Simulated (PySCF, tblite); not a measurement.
# C9H6O2: changes of charge

Aim: compute the changes of charge of C9H6O2 (`O=c1ccc2ccccc2o1`).

Programs: tblite 0.8.0 and PySCF 2.14.0, with routines of our own; each step states its level. All values are computed. Atoms count from 0.

## (1) The system as given

17 atoms, charge 0, multiplicity 1; geometry from: start built from the parent or by distance geometry.

## (2) Relaxing the molecule with GFN2-xTB

What the job is given:

```
{"job": {"kind": "relax", "xc": "GFN2-xTB", "basis": "xTB"}, "charge": 0, "multiplicity": 1}
O     -3.222000    -1.941100    -0.181200
C     -2.261900    -1.119700    -0.127000
C     -2.486800     0.217400     0.012300
C     -1.441600     1.121800     0.067100
C     -0.182700     0.543700     0.056800
C      0.944100     1.358200     0.109600
C      2.230700     0.823800     0.066700
C      2.451900    -0.533900    -0.031200
C      1.319800    -1.348900    -0.109200
C      0.017100    -0.816000    -0.063200
O     -1.040400    -1.594900    -0.145100
H     -3.531100     0.569400     0.034600
H     -1.619100     2.165800     0.192700
H      0.835200     2.428600     0.199300
H      3.076100     1.497800     0.137500
H      3.431300    -0.954600    -0.046100
H      1.465500    -2.393300    -0.193600
```

Run with:

```console
$ OMP_NUM_THREADS=1 python redox_run.py task.json out
```

This one command runs all jobs of the session in turn.

Log:

```text
step      E/eV     max force
  0    -828.18056    5.700
  1    -828.49516    5.350
  2    -828.70152    1.586
  3    -828.73733    0.667
  4    -828.75800    0.443
  5    -828.77255    0.441
  6    -828.77946    0.202
  7    -828.78350    0.145
  8    -828.78673    0.161
  9    -828.78869    0.115
 10    -828.78985    0.076
 11    -828.79055    0.084
 12    -828.79101    0.064
 13    -828.79137    0.053
 14    -828.79174    0.045
 15    -828.79211    0.063
 16    -828.79240    0.050
 17    -828.79257    0.038
 18    -828.79268    0.031
 19    -828.79275    0.027
 20    -828.79280    0.019
 21    -828.79282    0.008
```

The steps of the relaxation:

| step | energy from step 0 (eV) | largest force (eV/Å) |
| --- | --- | --- |
| 0 | 0.0000 | 5.7001 |
| 1 | -0.3146 | 5.3498 |
| 2 | -0.5210 | 1.5855 |
| 3 | -0.5568 | 0.6668 |
| 4 | -0.5774 | 0.4426 |
| 5 | -0.5920 | 0.4414 |
| 6 | -0.5989 | 0.2021 |
| 7 | -0.6029 | 0.1453 |
| 8 | -0.6062 | 0.1609 |
| 9 | -0.6081 | 0.1148 |
| 10 | -0.6093 | 0.0758 |
| 11 | -0.6100 | 0.0842 |
| 12 | -0.6105 | 0.0638 |
| 13 | -0.6108 | 0.0531 |
| 14 | -0.6112 | 0.0452 |
| 15 | -0.6115 | 0.0633 |
| 16 | -0.6118 | 0.0499 |
| 17 | -0.6120 | 0.0377 |
| 18 | -0.6121 | 0.0312 |
| 19 | -0.6122 | 0.0266 |
| 20 | -0.6122 | 0.0192 |
| 21 | -0.6123 | 0.0083 |

Distances of close pairs at the start and the end, largest changes first:

| bond | before (Å) | after (Å) | change (Å) |
| --- | --- | --- | --- |
| C1–C2 | 1.363 | 1.457 | +0.094 |
| O0–C1 | 1.265 | 1.204 | -0.060 |
| C1–O10 | 1.311 | 1.369 | +0.059 |
| C3–C4 | 1.385 | 1.434 | +0.048 |
| C2–C3 | 1.383 | 1.345 | -0.039 |
| C9–O10 | 1.316 | 1.351 | +0.035 |
| C4–C9 | 1.380 | 1.404 | +0.025 |
| C2–H11 | 1.102 | 1.078 | -0.024 |

The final coordinates are the input of the step that follows.

## (3) Vibrational analysis with GFN2-xTB

What the job is given:

```
{"job": {"kind": "ir", "xc": "GFN2-xTB", "basis": "xTB"}, "charge": 0, "multiplicity": 1}
O     -3.202032    -2.006956    -0.194617
C     -2.319777    -1.190659    -0.117192
C     -2.515292     0.247896     0.008430
C     -1.475580     1.097222     0.085637
C     -0.133481     0.594519     0.046834
C      1.001461     1.408605     0.118749
C      2.259614     0.853351     0.080294
C      2.411363    -0.526741    -0.030364
C      1.309394    -1.351176    -0.106093
C      0.031509    -0.795243    -0.068876
O     -1.024549    -1.634456    -0.146609
H     -3.541337     0.577946     0.034463
H     -1.625759     2.163797     0.178946
H      0.870025     2.476932     0.205041
H      3.132065     1.485655     0.136619
H      3.401303    -0.955255    -0.057711
H      1.407079    -2.421376    -0.193370
```

Log:

```text
mode    cm-1     km/mol
  1      94.0      3.58
  2     147.2      2.64
  3     248.5      0.63
  4     297.6      3.28
  5     336.8      1.39
  6     429.8      0.20
  7     432.8      1.38
  8     464.1      4.96
  9     511.0      0.08
 10     512.9      1.34
 11     588.8      8.29
 12     648.3      5.23
 13     719.7     20.52
 14     719.9      3.19
 15     775.4     10.99
 16     787.2      4.81
 17     840.7     60.94
 18     872.6      6.84
 19     879.4      0.21
 20     913.7      1.75
 21     920.6     56.46
 22     927.8      0.45
 23     930.9      0.43
 24    1074.1     24.44
 25    1082.6     60.90
 26    1127.7     24.91
 27    1160.7     12.54
 28    1173.9      2.02
 29    1226.0      8.20
 30    1239.8      6.56
 31    1246.0     40.65
 32    1349.2      5.17
 33    1353.9      9.82
 34    1430.8     17.47
 35    1465.5     27.71
 36    1552.7     44.89
 37    1594.9     42.15
 38    1623.5     49.26
 39    1745.2    779.01
 40    3069.3     18.86
 41    3086.5      9.89
 42    3094.5     13.63
 43    3104.4     38.86
 44    3114.7     11.77
 45    3115.9      5.56
ZPE 323.181  H(298)-E 346.719  G(298)-E 237.155 kJ/mol  S 367.48 J/(mol K)
```

Which atoms move in the most intense modes:

| cm⁻¹ | km/mol | atoms |
| --- | --- | --- |
| 841 | 60.9 | H11 36 %, H12 17 %, C2 12 %, C1 11 % |
| 921 | 56.5 | O10 46 %, C2 15 % |
| 1083 | 60.9 | C1 30 %, H12 16 % |
| 1246 | 40.6 | C9 30 %, O10 15 %, H13 10 % |
| 1553 | 44.9 | C7 22 %, C6 19 %, C9 19 %, C4 13 % |
| 1595 | 42.1 | C5 27 %, C8 23 %, C7 14 %, C4 12 % |
| 1624 | 49.3 | C3 41 %, C2 38 % |
| 1745 | 779.0 | C1 62 %, O0 36 % |

## (4) Geometry optimisation at PBE0-D3(BJ)/def2-SVP

Settings changed since step 3:

```diff
@@ -1,2 +1,2 @@
-{"job": {"kind": "ir", "xc": "GFN2-xTB", "basis": "xTB"}, "charge": 0, "multiplicity": 1}
+{"job": {"xc": "PBE0", "basis": "def2-SVP", "d3": "d3bj", "grid": 1, "kind": "geom"}, "charge": 0, "multiplicity": 1}
 O     -3.202032    -2.006956    -0.194617
```

Log:

```text
step   0  E = -496.12007466  max force = 0.014023
step   1  E = -496.12134237  max force = 0.003166
step   2  E = -496.12138913  max force = 0.001559
step   3  E = -496.12140989  max force = 0.000819
step   4  E = -496.12141163  max force = 0.000210
optimisation converged
```

Wall time 73 s (1 thread of Arm Neoverse V2, shared host); peak memory 0.8 GiB.

Along the way:

| step | energy from step 0 (eV) | largest force component (eV/Å) |
| --- | --- | --- |
| 0 | 0.0000 | 0.7211 |
| 1 | -0.0345 | 0.1628 |
| 2 | -0.0358 | 0.0802 |
| 3 | -0.0363 | 0.0421 |
| 4 | -0.0364 | 0.0108 |

Close pairs (by a distance rule), those that changed most:

| bond | before (Å) | after (Å) | change (Å) |
| --- | --- | --- | --- |
| C7–H15 | 1.079 | 1.092 | +0.013 |
| C5–H13 | 1.080 | 1.093 | +0.013 |
| C8–H16 | 1.078 | 1.091 | +0.013 |
| C6–H14 | 1.079 | 1.091 | +0.013 |
| C3–H12 | 1.081 | 1.094 | +0.012 |
| C2–H11 | 1.078 | 1.090 | +0.012 |
| C1–O10 | 1.369 | 1.380 | +0.011 |
| C7–C8 | 1.378 | 1.389 | +0.010 |

The next job starts from the end point, and lists it.

| at the end point | value |
| --- | --- |
| point group (found at 0.08 Å tolerance) | Cs |
| rotational constants (GHz, main isotopes) | 2.843, 0.887, 0.676 |
| dipole moment (D) | 4.69 |

## (5) Single point (C₉H₆O₂): wB97X-D3(BJ)/ma-def2-SVP

Geometry: PBE0-D3(BJ)/def2-SVP.

What the job is given:

```
{"job": {"kind": "sp", "xc": "wB97X", "basis": "ma-def2-SVP", "d3": "d3bj", "grid": 2}, "charge": 0, "multiplicity": 1}
O     -3.178783    -2.064144    -0.017011
C     -2.321703    -1.227848    -0.008367
C     -2.530660     0.215945     0.054262
C     -1.494839     1.082345     0.074633
C     -0.139236     0.600183     0.028715
C      0.993534     1.430891     0.050355
C      2.267734     0.887633     0.001211
C      2.428275    -0.502360    -0.074336
C      1.324961    -1.345228    -0.096957
C      0.044707    -0.792865    -0.042434
O     -1.005227    -1.639902    -0.058682
H     -3.571466     0.538929     0.087000
H     -1.669960     2.160545     0.126589
H      0.851778     2.512934     0.108419
H      3.143361     1.538979     0.021091
H      3.431397    -0.932491    -0.115372
H      1.425505    -2.429906    -0.155416
```

Log:

```text
coarse grid: 15672 points
cycle   1  E = -496.5928511270  dE =  2.888e+00  |g| = 9.220e-01  |ddm| = 1.143e+01
cycle   2  E = -496.4949492474  dE =  9.790e-02  |g| = 1.250e+00  |ddm| = 1.043e+01
cycle   3  E = -496.7804451487  dE = -2.855e-01  |g| = 1.263e-01  |ddm| = 6.468e+00
cycle   4  E = -496.7829643785  dE = -2.519e-03  |g| = 7.831e-02  |ddm| = 4.870e-01
cycle   5  E = -496.7841454028  dE = -1.181e-03  |g| = 1.275e-02  |ddm| = 2.254e-01
cycle   6  E = -496.7842086056  dE = -6.320e-05  |g| = 5.521e-03  |ddm| = 6.467e-02
cycle   7  E = -496.7842241059  dE = -1.550e-05  |g| = 1.818e-03  |ddm| = 4.207e-02
cycle   8  E = -496.7842275413  dE = -3.435e-06  |g| = 9.110e-04  |ddm| = 2.319e-02
final grid: 155520 points
cycle   9  E = -496.8628756362  dE = -2.563e-05  |g| = 6.995e-03  |ddm| = 2.137e-01
cycle  10  E = -496.8628733325  dE =  2.304e-06  |g| = 8.129e-03  |ddm| = 6.060e-02
cycle  11  E = -496.8628849551  dE = -1.162e-05  |g| = 4.771e-04  |ddm| = 2.760e-02
cycle  12  E = -496.8628849934  dE = -3.825e-08  |g| = 3.248e-04  |ddm| = 2.730e-03
cycle  13  E = -496.8628850174  dE = -2.404e-08  |g| = 6.950e-05  |ddm| = 1.955e-03
cycle  14  E = -496.8628850195  dE = -2.135e-09  |g| = 3.184e-05  |ddm| = 4.333e-04
converged SCF energy = -496.8628850195
```

It took 18 s on 1 thread of Arm Neoverse V2, shared host; peak memory 1.1 GiB.

## (6) Single point (C₉H₆O₂+ (doublet)): wB97X-D3(BJ)/ma-def2-SVP

Geometry: PBE0-D3(BJ)/def2-SVP, that of another charge or spin state.

Settings changed since step 5:

```diff
@@ -1,2 +1,2 @@
-{"job": {"kind": "sp", "xc": "wB97X", "basis": "ma-def2-SVP", "d3": "d3bj", "grid": 2}, "charge": 0, "multiplicity": 1}
+{"job": {"kind": "sp", "xc": "wB97X", "basis": "ma-def2-SVP", "d3": "d3bj", "grid": 2}, "charge": 1, "multiplicity": 2}
 O     -3.178783    -2.064144    -0.017011
```

Log:

```text
final grid: 155520 points
cycle   1  E = -496.5333177625  dE = -2.874e-10  |g| = 9.803e-06  |ddm| = 7.382e-05
converged SCF energy = -496.5333177625
```

It took 2 min on 1 thread of Arm Neoverse V2, shared host; peak memory 1.4 GiB.

## (7) Optimising the geometry with GFN2-xTB

This step treats C₉H₆O₂+ (doublet), labelled `O=C1[CH]C=c2ccccc2=[O+]1` (the label fixes atoms and charge, not where charge and spin sit).

What the job is given:

```
{"job": {"kind": "relax", "xc": "GFN2-xTB", "basis": "xTB"}, "charge": 1, "multiplicity": 2}
O     -3.162500    -2.070300    -0.022300
C     -2.332400    -1.219200    -0.031400
C     -2.513200     0.208300     0.057500
C     -1.497300     1.097000     0.054000
C     -0.142500     0.596300     0.040100
C      0.982500     1.429200     0.041600
C      2.268200     0.893500    -0.009800
C      2.439700    -0.493300    -0.069300
C      1.334000    -1.352100    -0.098200
C      0.035300    -0.795500    -0.037100
O     -1.012100    -1.643900    -0.065600
H     -3.579900     0.532200     0.086900
H     -1.681100     2.162900     0.143200
H      0.859200     2.511000     0.099500
H      3.135900     1.555900     0.021600
H      3.425000    -0.930600    -0.094400
H      1.426700    -2.423700    -0.152400
```

Log:

```text
step      E/eV     max force
  0    -814.86377    1.883
  1    -814.97480    0.658
  2    -814.98795    0.273
  3    -814.99397    0.181
  4    -814.99790    0.232
  5    -814.99964    0.128
  6    -815.00097    0.086
  7    -815.00185    0.063
  8    -815.00217    0.047
  9    -815.00238    0.029
 10    -815.00249    0.024
 11    -815.00255    0.020
 12    -815.00260    0.021
 13    -815.00264    0.015
 14    -815.00267    0.017
 15    -815.00270    0.020
 16    -815.00273    0.015
 17    -815.00275    0.009
```

Along the way:

| step | energy from step 0 (eV) | largest force (eV/Å) |
| --- | --- | --- |
| 0 | 0.0000 | 1.8831 |
| 1 | -0.1110 | 0.6580 |
| 2 | -0.1242 | 0.2727 |
| 3 | -0.1302 | 0.1808 |
| 4 | -0.1341 | 0.2315 |
| 5 | -0.1359 | 0.1279 |
| 6 | -0.1372 | 0.0856 |
| 7 | -0.1381 | 0.0626 |
| 8 | -0.1384 | 0.0474 |
| 9 | -0.1386 | 0.0291 |
| 10 | -0.1387 | 0.0237 |
| 11 | -0.1388 | 0.0198 |
| 12 | -0.1388 | 0.0208 |
| 13 | -0.1389 | 0.0150 |
| 14 | -0.1389 | 0.0167 |
| 15 | -0.1389 | 0.0197 |
| 16 | -0.1390 | 0.0153 |
| 17 | -0.1390 | 0.0092 |

Distances of close pairs at the start and the end, largest changes first:

| bond | before (Å) | after (Å) | change (Å) |
| --- | --- | --- | --- |
| C4–C9 | 1.405 | 1.447 | +0.041 |
| C9–O10 | 1.348 | 1.309 | -0.039 |
| C2–H11 | 1.115 | 1.081 | -0.035 |
| C7–C8 | 1.400 | 1.369 | -0.032 |
| C3–C4 | 1.444 | 1.422 | -0.022 |
| C6–C7 | 1.399 | 1.419 | +0.021 |
| C1–C2 | 1.442 | 1.462 | +0.020 |
| C5–C6 | 1.394 | 1.379 | -0.014 |

The final coordinates are the input of the step that follows.

## (8) Harmonic vibrations with GFN2-xTB

What the job is given:

```
{"job": {"kind": "ir", "xc": "GFN2-xTB", "basis": "xTB"}, "charge": 1, "multiplicity": 2}
O     -3.156959    -2.066729    -0.033495
C     -2.315541    -1.222067    -0.015827
C     -2.529682     0.222215     0.053318
C     -1.489588     1.095866     0.075155
C     -0.150496     0.618315     0.028884
C      0.977751     1.443438     0.048799
C      2.241072     0.891683     0.000765
C      2.417252    -0.514768    -0.069198
C      1.338441    -1.356440    -0.094660
C      0.035517    -0.814510    -0.044847
O     -0.980678    -1.639470    -0.064252
H     -3.561545     0.541047     0.087442
H     -1.662210     2.162214     0.127705
H      0.846041     2.513682     0.101821
H      3.112342     1.529957     0.014721
H      3.418864    -0.917693    -0.100800
H      1.444803    -2.429041    -0.151650
```

Log:

```text
mode    cm-1     km/mol
  1      47.5      4.10
  2      95.6      0.01
  3     211.2      1.82
  4     275.4      0.68
  5     294.6      1.09
  6     305.0      1.57
  7     401.4      0.07
  8     420.2      1.01
  9     445.3      0.04
 10     494.2      7.48
 11     528.7      0.81
 12     577.2      7.61
 13     667.0      2.50
 14     677.4     14.05
 15     744.0     41.36
 16     754.5      7.62
 17     805.9     54.40
 18     834.1     17.10
 19     866.2     10.13
 20     869.0     10.35
 21     890.3      0.69
 22     912.9     12.46
 23     918.7      4.23
 24     968.7      8.70
 25    1033.8     16.58
 26    1113.9     14.50
 27    1138.2     20.97
 28    1154.7      2.61
 29    1201.8     24.60
 30    1207.2     20.36
 31    1278.8      6.15
 32    1317.0     10.29
 33    1361.6     32.22
 34    1375.2     91.30
 35    1390.7     71.29
 36    1452.6     20.10
 37    1516.4     53.41
 38    1545.9     42.33
 39    1712.6    207.21
 40    3074.6      2.58
 41    3091.6      1.29
 42    3095.2     57.16
 43    3096.7      9.94
 44    3103.9     16.45
 45    3108.5     21.51
ZPE 313.277  H(298)-E 338.918  G(298)-E 223.557 kJ/mol  S 386.92 J/(mol K)
```

The strongest bands and the atoms that carry them (share of the mass-weighted mode):

| cm⁻¹ | km/mol | atoms |
| --- | --- | --- |
| 744 | 41.4 | C9 26 %, H14 14 %, H15 12 %, C4 12 % |
| 806 | 54.4 | H11 25 %, C1 22 %, C2 20 % |
| 1375 | 91.3 | C9 22 %, C5 18 %, C6 15 %, C4 13 % |
| 1391 | 71.3 | C5 16 %, C9 16 %, C4 14 %, C3 14 % |
| 1516 | 53.4 | C3 21 %, C2 20 %, C7 19 %, C8 10 % |
| 1546 | 42.3 | C7 23 %, C8 17 %, C2 15 %, C5 15 % |
| 1713 | 207.2 | C1 58 %, O0 40 % |
| 3095 | 57.2 | H11 86 % |

## (9) Geometry optimisation at PBE0-D3(BJ)/def2-SVP

This step treats C₉H₆O₂+ (doublet), labelled `O=C1[CH]C=c2ccccc2=[O+]1` (the label fixes atoms and charge, not where charge and spin sit).

Settings changed since step 8:

```diff
@@ -1,2 +1,2 @@
-{"job": {"kind": "ir", "xc": "GFN2-xTB", "basis": "xTB"}, "charge": 1, "multiplicity": 2}
+{"job": {"xc": "PBE0", "basis": "def2-SVP", "d3": "d3bj", "grid": 1, "kind": "geom"}, "charge": 1, "multiplicity": 2}
 O     -3.156959    -2.066729    -0.033495
```

Log:

```text
step   0  E = -495.80521661  max force = 0.010268
step   1  E = -495.80629681  max force = 0.003257
step   2  E = -495.80542373  max force = 0.005338
step   3  E = -495.80617434  max force = 0.002458
step   4  E = -495.80634424  max force = 0.000905
step   5  E = -495.80625382  max force = 0.003613
step   6  E = -495.80636012  max force = 0.000842
step   7  E = -495.80635887  max force = 0.000741
step   8  E = -495.80636732  max force = 0.000408
optimisation converged
```

Wall time 4.1 min (1 thread of Arm Neoverse V2, shared host); peak memory 0.99 GiB.

Step by step: (the energy doesn't fall at every step)

| step | energy from step 0 (eV) | largest force component (eV/Å) |
| --- | --- | --- |
| 0 | 0.0000 | 0.5280 |
| 1 | -0.0294 | 0.1675 |
| 2 | -0.0056 | 0.2745 |
| 3 | -0.0261 | 0.1264 |
| 4 | -0.0307 | 0.0465 |
| 5 | -0.0282 | 0.1858 |
| 6 | -0.0311 | 0.0433 |
| 7 | -0.0311 | 0.0381 |
| 8 | -0.0313 | 0.0210 |

Close pairs (by a distance rule), those that changed most:

| bond | before (Å) | after (Å) | change (Å) |
| --- | --- | --- | --- |
| C6–C7 | 1.419 | 1.432 | +0.013 |
| C7–H15 | 1.080 | 1.093 | +0.013 |
| C5–H13 | 1.080 | 1.092 | +0.012 |
| C6–H14 | 1.080 | 1.092 | +0.012 |
| C8–H16 | 1.079 | 1.091 | +0.012 |
| C3–H12 | 1.082 | 1.093 | +0.012 |
| C2–H11 | 1.081 | 1.092 | +0.012 |
| C4–C5 | 1.398 | 1.407 | +0.009 |

The final coordinates are the input of the step that follows.

| at the end point | value |
| --- | --- |
| point group (found at 0.08 Å tolerance) | Cs |
| rotational constants (GHz, main isotopes) | 2.766, 0.898, 0.678 |
| ⟨S²⟩ | 0.795 |

## (10) Single point (C₉H₆O₂): wB97X-D3(BJ)/ma-def2-SVP

Geometry: PBE0-D3(BJ)/def2-SVP, that of another charge or spin state.

What the job is given:

```
{"job": {"kind": "sp", "xc": "wB97X", "basis": "ma-def2-SVP", "d3": "d3bj", "grid": 2}, "charge": 0, "multiplicity": 1}
O     -3.141890    -2.079975     0.021752
C     -2.311082    -1.228249     0.025979
C     -2.534906     0.209348     0.076651
C     -1.492796     1.094858     0.075182
C     -0.156709     0.619963     0.022046
C      0.972740     1.458904     0.016707
C      2.236114     0.906393    -0.037471
C      2.416256    -0.513317    -0.089753
C      1.343700    -1.369810    -0.085409
C      0.048625    -0.817291    -0.029468
O     -0.967190    -1.644324    -0.024628
H     -3.580131     0.523722     0.114690
H     -1.679151     2.171570     0.114657
H      0.835328     2.541496     0.056243
H      3.116421     1.553284    -0.041418
H      3.430849    -0.917303    -0.133900
H      1.452252    -2.455111    -0.124437
```

Log:

```text
coarse grid: 15672 points
cycle   1  E = -496.5869123274  dE =  2.839e+00  |g| = 9.225e-01  |ddm| = 1.090e+01
cycle   2  E = -496.4909879842  dE =  9.592e-02  |g| = 1.247e+00  |ddm| = 9.661e+00
cycle   3  E = -496.7745853277  dE = -2.836e-01  |g| = 1.256e-01  |ddm| = 5.859e+00
cycle   4  E = -496.7770960985  dE = -2.511e-03  |g| = 7.722e-02  |ddm| = 4.746e-01
cycle   5  E = -496.7782481119  dE = -1.152e-03  |g| = 1.315e-02  |ddm| = 2.003e-01
cycle   6  E = -496.7783142061  dE = -6.609e-05  |g| = 5.893e-03  |ddm| = 6.045e-02
cycle   7  E = -496.7783319683  dE = -1.776e-05  |g| = 1.988e-03  |ddm| = 3.834e-02
cycle   8  E = -496.7783361673  dE = -4.199e-06  |g| = 1.067e-03  |ddm| = 2.200e-02
final grid: 155520 points
cycle   9  E = -496.8571512785  dE = -2.549e-05  |g| = 6.975e-03  |ddm| = 1.938e-01
cycle  10  E = -496.8571488439  dE =  2.435e-06  |g| = 8.163e-03  |ddm| = 5.784e-02
cycle  11  E = -496.8571605801  dE = -1.174e-05  |g| = 4.731e-04  |ddm| = 2.672e-02
cycle  12  E = -496.8571606222  dE = -4.211e-08  |g| = 3.326e-04  |ddm| = 2.503e-03
cycle  13  E = -496.8571606490  dE = -2.682e-08  |g| = 7.007e-05  |ddm| = 1.846e-03
cycle  14  E = -496.8571606518  dE = -2.782e-09  |g| = 3.927e-05  |ddm| = 4.136e-04
converged SCF energy = -496.8571606518
```

Run time: 18 s. Hardware: 1 thread of Arm Neoverse V2, shared host; peak memory 1.1 GiB.

## (11) Single point (C₉H₆O₂+ (doublet), O=C1[CH]C=c2ccccc2=[O+]1): wB97X-D3(BJ)/ma-def2-SVP

Geometry: PBE0-D3(BJ)/def2-SVP.

Settings changed since step 10:

```diff
@@ -1,2 +1,2 @@
-{"job": {"kind": "sp", "xc": "wB97X", "basis": "ma-def2-SVP", "d3": "d3bj", "grid": 2}, "charge": 0, "multiplicity": 1}
+{"job": {"kind": "sp", "xc": "wB97X", "basis": "ma-def2-SVP", "d3": "d3bj", "grid": 2}, "charge": 1, "multiplicity": 2}
 O     -3.141890    -2.079975     0.021752
```

Log:

```text
final grid: 155520 points
cycle   1  E = -496.5271431943  dE = -1.877e-02  |g| = 1.330e-01  |ddm| = 1.807e+00
cycle   2  E = -496.5316039710  dE = -4.461e-03  |g| = 1.067e-01  |ddm| = 1.194e+00
cycle   3  E = -496.5372783113  dE = -5.674e-03  |g| = 2.189e-02  |ddm| = 4.022e-01
cycle   4  E = -496.5377018729  dE = -4.236e-04  |g| = 1.156e-02  |ddm| = 7.296e-02
cycle   5  E = -496.5380756006  dE = -3.737e-04  |g| = 8.175e-03  |ddm| = 5.360e-02
cycle   6  E = -496.5382892720  dE = -2.137e-04  |g| = 3.489e-03  |ddm| = 4.736e-02
cycle   7  E = -496.5383429094  dE = -5.364e-05  |g| = 2.369e-03  |ddm| = 2.316e-02
cycle   8  E = -496.5383630367  dE = -2.013e-05  |g| = 1.109e-03  |ddm| = 1.363e-02
cycle   9  E = -496.5383716284  dE = -8.592e-06  |g| = 6.195e-04  |ddm| = 9.702e-03
cycle  10  E = -496.5383735546  dE = -1.926e-06  |g| = 3.680e-04  |ddm| = 4.597e-03
cycle  11  E = -496.5383744719  dE = -9.174e-07  |g| = 2.033e-04  |ddm| = 3.534e-03
cycle  12  E = -496.5383746673  dE = -1.954e-07  |g| = 1.268e-04  |ddm| = 1.400e-03
cycle  13  E = -496.5383747526  dE = -8.530e-08  |g| = 1.060e-04  |ddm| = 7.218e-04
cycle  14  E = -496.5383748184  dE = -6.574e-08  |g| = 7.455e-05  |ddm| = 7.646e-04
cycle  15  E = -496.5383748578  dE = -3.946e-08  |g| = 6.102e-05  |ddm| = 5.841e-04
cycle  16  E = -496.5383748894  dE = -3.156e-08  |g| = 4.535e-05  |ddm| = 5.446e-04
cycle  17  E = -496.5383749116  dE = -2.223e-08  |g| = 3.134e-05  |ddm| = 5.714e-04
cycle  18  E = -496.5383749231  dE = -1.149e-08  |g| = 1.881e-05  |ddm| = 4.786e-04
cycle  19  E = -496.5383749262  dE = -3.107e-09  |g| = 1.063e-05  |ddm| = 2.379e-04
converged SCF energy = -496.5383749262
```

Wall time 52 s (1 thread of Arm Neoverse V2, shared host); peak memory 1.5 GiB.

(Part 1 of 2 ends here.)
